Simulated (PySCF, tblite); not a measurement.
**C₅H₈GeO₂Si: geometry, infrared bands and NMR shifts**

What infrared bands and NMR shifts should C₅H₈GeO₂Si (`[CH3][GeH2][SiH2]C#CC(=O)C=O`) show?

Programs: tblite 0.8.0 and PySCF 2.14.0, with density-fitted response routines of our own. Each step states its level of theory. These are calculated values for one molecule in the gas phase, unless marked as measured. Atoms are numbered from 0 throughout.

### Step 1. The starting structure

17 atoms, charge 0, multiplicity 1; geometry from: force field or distance geometry start.

Bonds of the start (Å): C0–Ge1 1.94, Ge1–Si2 2.33, Si2–C3 1.81, C3–C4 1.20, C4–C5 1.44, C5–O6 1.26, C5–C7 1.47, C7–O8 1.26, C0–H9 1.12, C0–H10 1.12, C0–H11 1.10, Ge1–H12 1.53, Ge1–H13 1.54, Si2–H14 1.46, Si2–H15 1.48, C7–H16 1.08.

### Step 2. Relaxing the molecule with GFN2-xTB

What the job is given:

```
{"job": {"kind": "relax", "xc": "GFN2-xTB", "basis": "xTB"}, "charge": 0, "multiplicity": 1}
C     -2.045900     1.462400     0.388000
Ge    -2.483500    -0.245400    -0.431400
Si    -0.951600    -1.828700     0.328000
C      0.716500    -1.208800    -0.006300
C      1.826700    -0.803000    -0.205700
C      3.145500    -0.299400    -0.473500
O      4.121200    -1.096800    -0.508500
C      3.387600     1.137000    -0.689800
O      2.430700     1.949200    -0.663700
H     -2.126700     1.377200     1.497100
H     -2.776300     2.229000     0.030100
H     -1.027800     1.759100     0.105900
H     -2.381300    -0.125900    -1.953100
H     -3.909700    -0.677600    -0.025000
H     -1.177300    -3.085500    -0.384400
H     -1.140000    -2.026000     1.782500
H      4.384900     1.495300    -0.883400
```

The run is started by

```bash
$ OMP_NUM_THREADS=1 python probes_run.py task.json out
```

The driver reads the jobs from task.json and runs them one after another.

What it wrote:

```text
step      E/eV     max force
  0    -719.06994    4.784
  1    -719.17779    5.531
  2    -719.40487    1.150
  3    -719.42093    1.300
  4    -719.44879    0.643
  5    -719.46200    0.914
  6    -719.47433    0.397
  7    -719.48575    0.399
  8    -719.49961    0.544
  9    -719.50940    0.373
 10    -719.51529    0.168
 11    -719.51830    0.179
 12    -719.52063    0.212
 13    -719.52254    0.125
 14    -719.52402    0.096
 15    -719.52518    0.094
 16    -719.52605    0.097
 17    -719.52669    0.077
 18    -719.52725    0.094
 19    -719.52787    0.107
 20    -719.52857    0.116
 21    -719.52928    0.082
 22    -719.52995    0.069
 23    -719.53059    0.073
 24    -719.53122    0.079
 25    -719.53179    0.068
 26    -719.53234    0.057
 27    -719.53291    0.058
 28    -719.53353    0.076
 29    -719.53413    0.070
 30    -719.53470    0.055
 31    -719.53536    0.072
 32    -719.53616    0.102
 33    -719.53710    0.112
 34    -719.53809    0.085
 35    -719.53902    0.067
 36    -719.53984    0.076
 37    -719.54051    0.063
 38    -719.54099    0.046
 39    -719.54139    0.047
 40    -719.54173    0.050
 41    -719.54201    0.053
 42    -719.54224    0.040
 43    -719.54243    0.030
 44    -719.54259    0.027
 45    -719.54273    0.030
 46    -719.54286    0.029
 47    -719.54299    0.031
 48    -719.54311    0.025
 49    -719.54322    0.031
 50    -719.54333    0.042
 51    -719.54346    0.043
 52    -719.54362    0.035
 53    -719.54376    0.035
 54    -719.54388    0.026
 55    -719.54400    0.039
 56    -719.54413    0.049
 57    -719.54432    0.046
 58    -719.54454    0.040
 59    -719.54477    0.032
 60    -719.54498    0.033
 61    -719.54520    0.063
 62    -719.54552    0.054
 63    -719.54598    0.063
 64    -719.54647    0.048
 65    -719.54689    0.047
 66    -719.54727    0.049
 67    -719.54768    0.053
 68    -719.54827    0.074
 69    -719.54901    0.082
 70    -719.54981    0.083
 71    -719.55040    0.050
 72    -719.55084    0.048
 73    -719.55111    0.045
 74    -719.55149    0.058
 75    -719.55188    0.076
 76    -719.55242    0.083
 77    -719.55307    0.074
 78    -719.55377    0.069
 79    -719.55444    0.057
 80    -719.55505    0.086
 81    -719.55548    0.055
 82    -719.55599    0.117
 83    -719.55642    0.066
 84    -719.55708    0.058
 85    -719.55734    0.081
 86    -719.55796    0.107
 87    -719.55833    0.087
 88    -719.55880    0.048
 89    -719.55912    0.036
 90    -719.55933    0.025
 91    -719.55942    0.020
 92    -719.55948    0.019
 93    -719.55954    0.017
 94    -719.55960    0.021
 95    -719.55969    0.027
 96    -719.55977    0.021
 97    -719.55983    0.016
 98    -719.55988    0.020
 99    -719.55993    0.022
100    -719.56000    0.024
101    -719.56007    0.018
102    -719.56011    0.012
103    -719.56013    0.010
104    -719.56014    0.010
```

The steps of the relaxation: (not every step is listed)

```tsv
step	energy from step 0 (eV)	largest force (eV/Å)
0	0.0000	4.7840
1	-0.1078	5.5309
2	-0.3349	1.1501
3	-0.3510	1.2998
4	-0.3789	0.6433
5	-0.3921	0.9137
6	-0.4044	0.3968
7	-0.4158	0.3989
8	-0.4297	0.5437
17	-0.4568	0.0771
26	-0.4624	0.0574
35	-0.4691	0.0670
44	-0.4727	0.0274
53	-0.4738	0.0345
62	-0.4756	0.0539
71	-0.4805	0.0502
80	-0.4851	0.0864
89	-0.4892	0.0356
98	-0.4899	0.0202
99	-0.4900	0.0224
100	-0.4901	0.0235
101	-0.4901	0.0182
102	-0.4902	0.0116
103	-0.4902	0.0099
104	-0.4902	0.0098
```

Close pairs (by a distance rule), those that changed most:

```tsv
bond	before (Å)	after (Å)	change (Å)
C5–C7	1.473	1.533	+0.061
C7–O8	1.255	1.197	-0.058
C5–O6	1.261	1.210	-0.051
Si2–C3	1.811	1.857	+0.046
C0–H10	1.118	1.087	-0.031
Ge1–H13	1.545	1.514	-0.031
C7–H16	1.077	1.105	+0.028
C0–H9	1.115	1.088	-0.027
```

The final coordinates are the input of the step that follows.

### Step 3. Infrared spectrum with GFN2-xTB

What the job is given:

```
{"job": {"kind": "ir", "xc": "GFN2-xTB", "basis": "xTB"}, "charge": 0, "multiplicity": 1}
C     -1.763424     1.527387     0.260722
Ge    -2.314885    -0.232419    -0.427274
Si    -0.998365    -1.992271     0.403256
C      0.746170    -1.466399     0.047201
C      1.815848    -0.979204    -0.248335
C      3.032056    -0.318959    -0.578709
O      4.069987    -0.835848    -0.923002
C      2.918169     1.206939    -0.480789
O      1.911963     1.803609    -0.225416
H     -1.862954     1.564375     1.343469
H     -2.367918     2.326052    -0.161664
H     -0.722141     1.721280     0.014742
H     -2.308944    -0.176430    -1.936677
H     -3.783885    -0.423512    -0.114000
H     -1.189569    -3.296505    -0.234583
H     -1.068658    -2.125487     1.861732
H      3.879552     1.709423    -0.693791
```

What it wrote:

```text
mode    cm-1     km/mol
  1      14.9      0.83
  2      33.4      0.39
  3      47.8      0.36
  4      66.0     16.79
  5      68.9      5.14
  6     109.5      1.05
  7     122.5      1.06
  8     154.6      0.61
  9     201.6      1.88
 10     263.0      5.46
 11     284.3     29.49
 12     325.9     27.68
 13     360.4      9.30
 14     410.0     24.09
 15     434.5      0.47
 16     512.8      3.99
 17     550.6     19.16
 18     557.1     23.09
 19     576.3     22.87
 20     588.5     67.56
 21     620.7    340.35
 22     642.0     89.20
 23     661.4    167.59
 24     758.5    319.26
 25     817.5    129.99
 26     834.2     81.39
 27     861.3     64.90
 28     873.9    213.95
 29     893.5      6.41
 30    1130.3     39.33
 31    1310.0     38.84
 32    1333.9      3.58
 33    1459.3      0.90
 34    1461.3      0.12
 35    1715.6    523.61
 36    1782.1     92.88
 37    1882.0    386.88
 38    1949.8    534.29
 39    2226.9    318.68
 40    2241.1    123.41
 41    2243.6    235.63
 42    2799.3    112.07
 43    3004.7     27.24
 44    3013.3     17.44
 45    3019.3     12.61
```

Which atoms move in the most intense modes:

```tsv
cm⁻¹	km/mol	atoms
621	340.4	H13 40 %, H12 24 %
758	319.3	H15 43 %, H14 41 %
874	213.9	H13 48 %, H12 47 %
1716	523.6	C5 62 %, O6 37 %
1882	386.9	H13 67 %, H12 32 %
1950	534.3	H12 67 %, H13 31 %
2227	318.7	H15 95 %
2244	235.6	H14 62 %, C4 18 %, C3 17 %
```

### Step 4. Nuclear shieldings: PBE0/pcSseg-1

The job, as its differences from that of step 3:

```diff
@@ -1,2 +1,2 @@
-{"job": {"kind": "ir", "xc": "GFN2-xTB", "basis": "xTB"}, "charge": 0, "multiplicity": 1}
+{"job": {"kind": "nmr", "xc": "PBE0", "basis": "pcSseg-1"}, "charge": 0, "multiplicity": 1}
 C     -1.763424     1.527387     0.260722
```

Method: GIAO PBE0/pcSseg-1 NMR shielding, non-relativistic, gas phase.

What it wrote:

```text
coarse grid: 69864 points
cycle   1  E = -2710.8868316170  dE =  5.764e-01  |g| = 1.362e+00  |ddm| = 4.131e+00
cycle   2  E = -2710.0472940382  dE =  8.395e-01  |g| = 2.487e+00  |ddm| = 4.124e+00
cycle   3  E = -2711.1331473797  dE = -1.086e+00  |g| = 4.005e-01  |ddm| = 3.258e+00
cycle   4  E = -2711.1577987812  dE = -2.465e-02  |g| = 1.356e-01  |ddm| = 4.068e-01
cycle   5  E = -2711.1601823209  dE = -2.384e-03  |g| = 6.049e-02  |ddm| = 1.323e-01
cycle   6  E = -2711.1609880979  dE = -8.058e-04  |g| = 1.473e-02  |ddm| = 4.919e-02
cycle   7  E = -2711.1610357791  dE = -4.768e-05  |g| = 5.224e-03  |ddm| = 1.613e-02
cycle   8  E = -2711.1610408731  dE = -5.094e-06  |g| = 2.259e-03  |ddm| = 5.728e-03
final grid: 146400 points
cycle   9  E = -2711.1610908706  dE =  3.441e-06  |g| = 4.797e-03  |ddm| = 6.755e-03
cycle  10  E = -2711.1610721628  dE =  1.871e-05  |g| = 1.080e-02  |ddm| = 1.297e-02
cycle  11  E = -2711.1610952380  dE = -2.308e-05  |g| = 6.154e-04  |ddm| = 9.126e-03
cycle  12  E = -2711.1610953295  dE = -9.151e-08  |g| = 1.019e-04  |ddm| = 5.087e-04
cycle  13  E = -2711.1610953319  dE = -2.437e-09  |g| = 2.157e-05  |ddm| = 9.921e-05
cycle  14  E = -2711.1610953320  dE = -8.049e-11  |g| = 8.099e-06  |ddm| = 2.043e-05
converged SCF energy = -2711.1610953320

GIAO shielding tensors (ppm)
atom      isotropic    diamagn.    paramagn.     s11        s22        s33       span
  0 C      194.922     253.174     -58.252    191.950    195.177    197.637      5.687
  1 Ge    1584.835    2758.105   -1173.270   1515.763   1542.579   1696.164    180.401
  2 Si     440.543     882.299    -441.756    419.784    444.668    457.177     37.393
  3 C       68.807     263.668    -194.861     -7.740     11.139    203.022    210.762
  4 C       76.315     264.393    -188.078    -20.283    -10.337    259.566    279.849
  5 C        7.412     257.779    -250.367    -92.405     29.393     85.247    177.652
  6 O     -363.224     392.866    -756.090   -942.122   -520.194    372.645   1314.767
  7 C       -8.744     246.049    -254.793   -100.005     -0.288     74.062    174.067
  8 O     -371.193     407.297    -778.490  -1018.938   -470.097    375.454   1394.392
  9 H       31.266      31.396      -0.130     25.999     28.307     39.491     13.492
 10 H       31.109      29.267       1.842     25.416     27.624     40.289     14.873
 11 H       30.028      33.518      -3.491     23.211     28.085     38.787     15.576
 12 H       27.878      30.474      -2.596     21.646     22.440     39.548     17.901
 13 H       27.911      29.181      -1.270     21.210     22.489     40.033     18.822
 14 H       27.255      28.044      -0.790     23.038     25.140     33.586     10.548
 15 H       27.208      28.946      -1.738     23.849     25.080     32.693      8.844
 16 H       22.563      27.088      -4.525     21.648     22.486     23.555      1.906
```

Wall time 92 s (1 thread of Arm Neoverse N1, shared host); peak memory 1 GiB.

Shifts follow as δ = σ(reference) − σ, with reference shieldings (ppm) from runs at the same level and on the same kind of geometry: 1H TMS 31.72, 13C TMS 186.9, 29Si TMS 349.2, 17O H2O 336.1, 73Ge GeMe4 1331. The references are single molecules in the gas phase, so shifts against H2O, NH3, PH3, H3PO4 or CFCl3 are not on the usual liquid scales and can be off by tens of ppm. Atoms listed in one row are averaged.

```tsv
atoms	environment	σ (ppm)	δ (ppm)
C7	aldehyde carbonyl carbon	-8.7	195.7
C5	carbonyl carbon of an ynone	7.4	179.5
C3	alkyne carbon	68.8	118.1
C4	alkyne carbon	76.3	110.6
C0	methyl carbon bonded to Ge	194.9	-8.0
H16	hydrogen on an aldehyde carbonyl carbon	22.56	9.15
H14, H15	hydrogen on a silicon bonded to C, Ge	27.23	4.49
H12, H13	hydrogen on a germanium bonded to C, Si	27.89	3.82
H9, H10, H11	hydrogen on a methyl carbon bonded to Ge	30.80	0.92
Ge1	germanium bonded to C, Si, 2 H	1585	-254
Si2	silicon bonded to C, Ge, 2 H	440.5	-91.4
O8	aldehyde oxygen	-371.2	707.3
O6	ketone oxygen	-363.2	699.3
```

Charges from the same density, by scheme (e):

```tsv
atoms	Mulliken	IAO	Hirshfeld	ESP fit
C0	-0.55	-0.66	-0.20	-0.38
Ge1	-0.06	0.37	0.25	0.31
Si2	0.58	0.49	0.28	0.18
C3	-0.35	-0.25	-0.11	-0.12
C4	0.19	-0.07	-0.05	-0.16
C5	0.09	0.31	0.15	0.52
O6	-0.31	-0.35	-0.20	-0.43
C7	0.24	0.23	0.14	0.36
O8	-0.31	-0.34	-0.17	-0.39
```

Mayer bond orders: C0–Ge1 1.01, Ge1–Si2 0.89, Si2–C3 0.94, C3–C4 2.34, C4–C5 0.92, C5–O6 1.94, C5–C7 0.92, C7–O8 2.03.

### Step 5. Outcome

```
                                                              quantity                                 value
                             strongest single infrared mode (GFN2-xTB)                 1950 cm⁻¹, 534 km/mol
                                          zero-point energy (GFN2-xTB)                         64.6 kcal/mol
                                13C shifts against TMS (PBE0/pcSseg-1)  195.7, 179.5, 118.1, 110.6, -8.0 ppm
1H shifts against TMS (PBE0/pcSseg-1, means over atoms taken as alike)            9.15, 4.49, 3.82, 0.92 ppm
                             73Ge shifts against GeMe4 (PBE0/pcSseg-1)                              -254 ppm
                               29Si shifts against TMS (PBE0/pcSseg-1)                             -91.4 ppm
                                17O shifts against H2O (PBE0/pcSseg-1)                      707.3, 699.3 ppm
```

**Reading.** Over 104 steps the energy fell by 0.490 eV; of the close pairs, C5–C7 changed most, 1.473 to 1.533 Å. No mode is imaginary among the 45: a minimum at this level. The strongest single mode, at 1950 cm⁻¹, moves mainly H12. GFN2-xTB is a fitted tight-binding method: band positions and strengths are rough. Its intensities can rank the bands wrongly. The most deshielded carbon is C7 (aldehyde carbonyl carbon), at 195.7 ppm: low-lying n→π* states of the double bond to the heteroatom give a large paramagnetic term (-255 ppm). H16 (hydrogen on an aldehyde carbonyl carbon) lies farthest downfield among hydrogen, at 9.15 ppm; the formyl region, downfield of aromatic protons. At PBE0/pcSseg-1: The widest tensor belongs to O8: span 1394 ppm, with a paramagnetic part of -778 ppm. Spin-orbit coupling is left out, which matters for shieldings and couplings at and beside the heavy atoms.
